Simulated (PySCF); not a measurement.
# FCI/STO-6G run of [GeH5]− (SMILES [H][Ge-]([H])([H])([H])[H])

Aim: the vertical ionisation energy of [GeH5]− at FCI/STO-6G, from 2 runs. 

Program for the calculation: PySCF 2.14.0.

5 further runs of the same task are left out: 5 set aside as unsound or not needed.

**1. The system as given**

[GeH5]−: 6 atoms, total charge -1, spin state singlet. SMILES: `[H][Ge-]([H])([H])([H])[H]`. The shape comes from GFN2-xTB, which is rough for such elements, and wasn't checked as a minimum.

Bond lengths: Ge1–H2 1.762 Å, Ge1–H3 1.782 Å, Ge1–H4 1.515 Å, Ge1–H5 1.514 Å, Ge1–H6 1.514 Å. Angles: H2–Ge1–H3 179.8°, H2–Ge1–H4 90.4°, H2–Ge1–H5 90.0°, H2–Ge1–H6 90.3°, H3–Ge1–H4 89.6°, H3–Ge1–H5 89.8°, H3–Ge1–H6 89.8°, H4–Ge1–H5 120.0°, H4–Ge1–H6 120.0°, H5–Ge1–H6 120.0°.

**2. A single-point energy at FCI/STO-6G**

The input, calc.py:

```python
# [GeH5]-
from pyscf import gto, scf, mcscf
from pyscf import fci

mol = gto.Mole()
mol.atom = '''
Ge       0.000170      -0.001050       0.006590
H       -0.023480      -0.005740       1.768690
H        0.022000       0.009450      -1.774870
H        1.514900       0.010990       0.015670
H       -0.767040       1.304120       0.000050
H       -0.746540      -1.317780      -0.016130
'''
mol.basis = 'sto-6g'
mol.charge = -1
mol.max_memory = 1860
mol.verbose = 3
mol.build()

hf = scf.RHF(mol)
hf.conv_tol = 1e-10
hf.kernel()
if not hf.converged:
    hf = hf.newton().run(hf.mo_coeff, hf.mo_occ)

cas = mcscf.CASCI(hf, hf.mo_coeff.shape[-1] - 9, (mol.nelec[0] - 9, mol.nelec[1] - 9))  # full CI above the frozen core
cas.fcisolver = fci.direct_spin0.FCI(mol)  # even spin states alone
cas.kernel()
print('<S^2> = %.4f' % cas.fcisolver.spin_square(cas.ci, cas.ncas, cas.nelecas)[0])
etot = cas.e_tot
print('E(%s) = %.9f' % ('FCI', etot))
```

On the command line:

```sh
$ OMP_NUM_THREADS=1 python calc.py
```

The log of the run:

```text
converged SCF energy = -2066.91591662407
CASCI E = -2066.99051414495  E(CI) = -119.032457141024  S^2 = 0.0000000
<S^2> = 0.0000
E(FCI) = -2066.990514145
```

Run time: 17 s. Hardware: 1 thread of Arm Neoverse V1, shared host; peak memory 0.32 GiB.

**3. Doublet neutral GeH5, same level**

The input, run.py:

```python
from pyscf import gto, mcscf

mol = gto.M(
    atom='''
Ge       0.000170      -0.001050       0.006590
H       -0.023480      -0.005740       1.768690
H        0.022000       0.009450      -1.774870
H        1.514900       0.010990       0.015670
H       -0.767040       1.304120       0.000050
H       -0.746540      -1.317780      -0.016130
''',
    verbose=3,
    max_memory=1860,
    spin=1,
    basis='sto-6g',
)

mf = mol.ROHF()
mf.conv_tol = 1e-10
mf.kernel()
if not mf.converged:
    mf = mf.newton().run(mf.mo_coeff, mf.mo_occ)

cas = mcscf.CASCI(mf, mf.mo_coeff.shape[-1] - 9, (mol.nelec[0] - 9, mol.nelec[1] - 9))  # full CI above the frozen core
cas.fix_spin_(ss=0.75)
cas.kernel()
energy = cas.e_tot
print('E = %.10f Eh' % energy)
```

On the command line:

```sh
$ OMP_NUM_THREADS=1 python run.py
```

The log of the run:

```text
SCF not converged.
SCF energy = -2067.00777437068
converged SCF energy = -2067.00996488217
CASCI E = -2067.11326895788  E(CI) = -119.142466755977  S^2 = 0.7500000
E = -2067.1132689579 Eh
```

Run time: 67 s. Hardware: 1 thread of Arm Neoverse V1, shared host; peak memory 0.55 GiB.

**4. Results**

Level: FCI/STO-6G, 9 core orbitals frozen.

| quantity | value |
| --- | --- |
| singlet [GeH5]−: total energy | -2066.99051 Eh |
| singlet [GeH5]−: HOMO energy (Hartree–Fock orbitals) | 2.33 eV |
| singlet [GeH5]−: LUMO energy (Hartree–Fock orbitals) | 21.57 eV |
| singlet [GeH5]−: HOMO–LUMO gap (to an unbound level, set by the basis) | 19.25 eV |
| singlet [GeH5]−: correlation energy (9 core orbitals frozen) | -74.6 mEh |
| doublet neutral GeH5: total energy | -2067.11327 Eh |
| doublet neutral GeH5: dipole moment (Hartree–Fock density) | 1.05 D |
| doublet neutral GeH5: correlation energy (9 core orbitals frozen) | -103.3 mEh |
| vertical detachment energy (to the doublet neutral) | -3.340 eV |

In words: The species is unbound against losing an electron at this level, by 3.34 eV (−322 kJ/mol); missing correlation or diffuse functions can give that sign where the real anion is bound. In a minimal basis such a difference can be off by several eV, whatever the method. Mulliken charges (singlet [GeH5]−) of the mean-field density run from -0.43 on H3 to +0.64 on Ge1. The HOMO (singlet [GeH5]−) lies at positive energy, 2.33 eV: the electron is unbound at this level or held by a compact basis; values depend on the basis. Mulliken charges (doublet neutral GeH5) of the mean-field density run from -0.14 on H2 to +0.49 on Ge1.
